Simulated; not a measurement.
input.yaml

```yaml
accuracy: low
crystal:
  lattice:
    - [7.337758, -2.661491, 0.0]
    - [7.337758, 2.661491, 0.0]
    - [-1.732343, 0.0, 5.269355]
  atoms:
    - { symbol: Mg, position: [0.0, 0.0, 0.5] }
    - { symbol: H, position: [0.0457, 0.29804, 0.43766] }
    - { symbol: H, position: [0.70196, 0.9543, 0.56234] }
    - { symbol: H, position: [0.9543, 0.70196, 0.56234] }
    - { symbol: Cl, position: [0.62578, 0.62578, 0.83043] }
    - { symbol: Cl, position: [0.37422, 0.37422, 0.16957] }
    - { symbol: O, position: [0.88167, 0.88167, 0.64837] }
    - { symbol: O, position: [0.11833, 0.11833, 0.35163] }
    - { symbol: O, position: [0.32043, 0.32043, 0.89] }
    - { symbol: O, position: [0.67957, 0.67957, 0.11] }
    - { symbol: O, position: [0.80762, 0.30762, 0.79317] }
    - { symbol: O, position: [0.69238, 0.19238, 0.20683] }
    - { symbol: O, position: [0.19238, 0.69238, 0.20683] }
    - { symbol: O, position: [0.30762, 0.80762, 0.79317] }
    - { symbol: O, position: [0.31265, 0.31265, 0.34525] }
    - { symbol: O, position: [0.68735, 0.68735, 0.65475] }
total_charge: -1
basis:
  ecutwfc: 420.0
kpoints:
  mp_grid: { grid: [2, 2, 2] }
hamiltonian:
  xc: pbe
scf:
  occupations: { method: fermi_dirac, width: 0.05 }
  lower_state_search: "off"
md:
  timestep: 0.5
  n_steps: 300
  ensemble: nvt_langevin
  temperature: 500.0
  initial_velocities: maxwell_boltzmann
  seed: 783624
  friction: 0.02
```

Launched with:

```bash
$ dft run input.yaml --threads 1 --pin off --max-ram 3072MiB --backend cpu --events-out ev --progress --plain --runs-dir out
```

Hardware: 1 thread of AMD EPYC 7R13 Processor (Zen 3), with other jobs on the host.

Problem. Roughly how long does this run take, and how much memory?

Solution. 13 min, with a peak of 0.59 GiB, for 301 ionic steps.
